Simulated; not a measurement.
# Ta3W2: a closer look at a trial structure, part 3 of 4

The task, for Ta3W2: see whether it has a gap, which orbitals make up the states near it and how charge is shared, tighten the relaxation, test it by its phonons and get its elastic tensor.

DFT PBE, scalar-relativistic, plane waves, PAW.

## Step 4: Zone-centre modes

Contents of input.yaml:

```yaml
crystal:
  lattice:
    - [0.0, 2.3237222244, 11.4520616914]
    - [1.6256361907, 0.0, 11.4520616914]
    - [1.6256361907, 2.3237222244, 0.0]
  atoms:
    - { symbol: Ta, position: [0.0, 0.0, 0.0] }
    - { symbol: Ta, position: [0.1976449428, 0.1976449428, 0.8023550572] }
    - { symbol: Ta, position: [0.8023550572, 0.8023550572, 0.1976449428] }
    - { symbol: W, position: [0.5990012393, 0.5990012393, 0.4009987607] }
    - { symbol: W, position: [0.4009987607, 0.4009987607, 0.5990012393] }
basis:
  ecutwfc: 420
kpoints:
  mp_grid: { grid: [14, 14, 14] }
hamiltonian:
  xc: pbe
scf:
  occupations: { method: fermi_dirac, width: 0.15 }
output:
  eigenvalues: true
phonons:
  method: dfpt
  eigenvectors: true
```

Started as:

```sh
$ dft run input.yaml --threads 4 --pin off --max-ram 8192MiB --backend cpu --events-out ev --progress --plain --runs-dir out
```

Standard output:

```text
Warning: crystal.symmetry: narrowed to the stabiliser of the run's FFT grids — unitary ops 8 → 2. A phonons.method: dfpt run fills in the rows of the dynamical matrix that it does not solve by its symmetry operations, which is exact only for operations that map its FFT grids onto themselves: filled in by any other, the frequencies could depend on the order in which like atoms are typed, or, by more than the grids' own error, on where the crystal sits among the grids' points. Excluded: 6 operations. The run can therefore solve more perturbations, solve them on more k-points, or both, and cost more. What has been solved is averaged at the end over the group as it would stand without this narrowing, so modes that an excluded operation of that group ties stay degenerate at the zone centre, at a listed wavevector and on phonons.qmesh. The frequencies solved at two wavevectors that only an excluded operation relates can part slightly; on phonons.qmesh the dispersion is of the mean of their matrices. The dense grid has 80×80×20 points. For the rotation: 6 operations, which mix axes that have unlike numbers of points; another cutoff seldom mends that. The grid is laid along the cell's vectors as typed: typing the cell on vectors that the crystal's rotations map onto one another may mend it. phonons.method: fd is no sure way round: it reduces its displacements by the same operations, its group is not narrowed and it draws no notice of that. dft run --dry-run shows the grid and draws this notice; the count of symmetry operations that it prints for the crystal is that of the run's own SCF. More: phonons.method in the input reference, under Limitations
Warning: RAYON_NUM_THREADS=4 ignored (pool sized by the plan → 4); use --threads N
band count auto-derived: 42 (N_el = 67.0; filled up to band 34; 41 by the electrons, moments and atoms)
Engine: dft, x86_64-unknown-linux-gnu
Pseudopotentials: kind: paw
Pseudopotential: Ta, paw, valence charge 13, recommended cutoff 420 eV (normal), Ta.paw
Pseudopotential: W, paw, valence charge 14, recommended cutoff 420 eV (normal), W.paw
Functional definition: PBE
  parameter kappa = 0.804
  parameter beta = 0.06672455060314922
  exchange = pbe_x(kappa = kappa, mu = beta*pi^2/3)
  correlation = pbe_c(beta = beta)
Crystal: 5 atoms, lattice volume = 86.521 Å³
Basis set: ecut = 420 eV, 1689 PW (Γ), exchange–correlation on 160×160×40 points (8 copies of the dense FFT grid, shifted against one another)
Bands: 42, of which v1, the nominal top of the filled ones, is band 34 counted from 1 (33 counted from 0)
Symmetry: 8 space group operations
k-points: 1376 of 2744 (irreducible under 1 space group operation, time reversal used)
Non-local potential: Ta, projectors of the file, l = 0: 3, l = 1: 2, l = 2: 2, l = 3: 1
Non-local potential: W, projectors of the file, l = 0: 3, l = 1: 2, l = 2: 2, l = 3: 1
PAW form: soft (Blöchl's): semilocal exchange-correlation on the pseudo side does not see the compensation charge
PAW one-centre angular grid: Ta, 590 points (default); XC on 64 Gauss nodes
PAW one-centre angular grid: W, 590 points (default); XC on 64 Gauss nodes
Initial density: superposition of atomic densities (neutral atoms: chi_scale 0, normalization atom), corrected by the library's trained network
Initial wavefunctions: pseudopotential atomic-orbital guess
Functional: x = pbe(κ = 0.804, μ = 0.2195149727645171), c = pbe(β = 0.06672455060314922)
SCF iter   1: F=—  HF=-50566.796926 eV  |F-HF|=—  |Δ(HF+E_count)|=         —  Δρ=4.49e-3  dr2=7.48e-2  ethr=1.77e-3  ⟨swp⟩=4.4  Hψ=213931  notcnv=0
preconditioner: auto → Kerker (q_TF=auto, 2.614 Å⁻¹)  [metal: Δε(μ)=0.004 eV  Ē_g=4.969 eV  σ=0.150 eV  W_gap=0.01  n_scr=24 (ndim 8)  ℏωp=20.7 eV  f_vac=0.000  D(μ)=4.36/eV (n_scr^D=44)]
SCF iter   2: F=—  HF=-50566.790762 eV  |F-HF|=—  |Δ(HF+E_count)|=   6.16e-3  Δρ=1.91e-3  dr2=7.04e-3  ethr=1.12e-4  ⟨swp⟩=1.0  Hψ=68800  notcnv=0
SCF iter   3: F=—  HF=-50566.789946 eV  |F-HF|=—  |Δ(HF+E_count)|=   8.16e-4  Δρ=7.98e-4  dr2=1.14e-3  ethr=1.05e-5  ⟨swp⟩=1.0  Hψ=57805  notcnv=0
SCF iter   4: F=—  HF=-50566.789741 eV  |F-HF|=—  |Δ(HF+E_count)|=   2.05e-4  Δρ=1.52e-4  dr2=4.36e-5  ethr=1.70e-6  ⟨swp⟩=2.0  Hψ=74269  notcnv=0
SCF iter   5: F=—  HF=-50566.789735 eV  |F-HF|=—  |Δ(HF+E_count)|=   6.60e-6  Δρ=4.73e-5  dr2=2.51e-6  ethr=6.50e-8  ⟨swp⟩=2.0  Hψ=74231  notcnv=0
SCF iter   6: F=—  HF=-50566.789793 eV  |F-HF|=—  |Δ(HF+E_count)|=   5.85e-5  Δρ=1.03e-5  dr2=2.57e-7  ethr=3.74e-9  ⟨swp⟩=2.0  Hψ=76831  notcnv=0
SCF iter   7: F=—  HF=-50566.789793 eV  |F-HF|=—  |Δ(HF+E_count)|=   1.94e-8  Δρ=1.78e-6  dr2=6.75e-9  ethr=3.84e-10  ⟨swp⟩=2.2  Hψ=73420  notcnv=0
SCF iter   8: F=—  HF=-50566.789793 eV  |F-HF|=—  |Δ(HF+E_count)|=  7.86e-10  Δρ=2.49e-7  dr2=1.79e-10  ethr=1.01e-11  ⟨swp⟩=2.0  Hψ=82329  notcnv=0
SCF iter   9: F=-50566.789793 eV  HF=-50566.789793 eV  |F-HF|=1.46e-11  |Δ(HF+E_count)|=    0.00e0  Δρ=4.59e-8  dr2=3.70e-12  ethr=1.00e-12  ⟨swp⟩=4.9  Hψ=255950  notcnv=0
SCF 1 converged in 9 iterations: F = -50566.789793 eV  dr2 = 3.70e-12
DFPT response loops at Γ: preconditioner auto → Kerker (q_TF=auto, 2.614 Å⁻¹) (partly filled bands, converged f_vac=0.000); β = 1.00, the filter's whole step (`scf.mixing.beta` (0.50) is not read by the response loops under this deck's `scf.mixing.preconditioner`; to damp them name `kerker` or `kerker_dos`, under which they read `scf.mixing.beta`, and type it under 1.00, their step now; both keys bind the ground state too); Broyden in place of MSR1
the response loops of the zone centre start from zero, take more passes and end by a threshold: the memory limit or budget leaves too little room for the subspace of the ground state's own states beside the solves, or none could be made (phonons.method)
```

Wall time 65 min (4 threads of AMD EPYC (Zen 3), shared host).

Time ran out before the run ended; nothing from it is used below.

(Continued in part 4 of 4.)
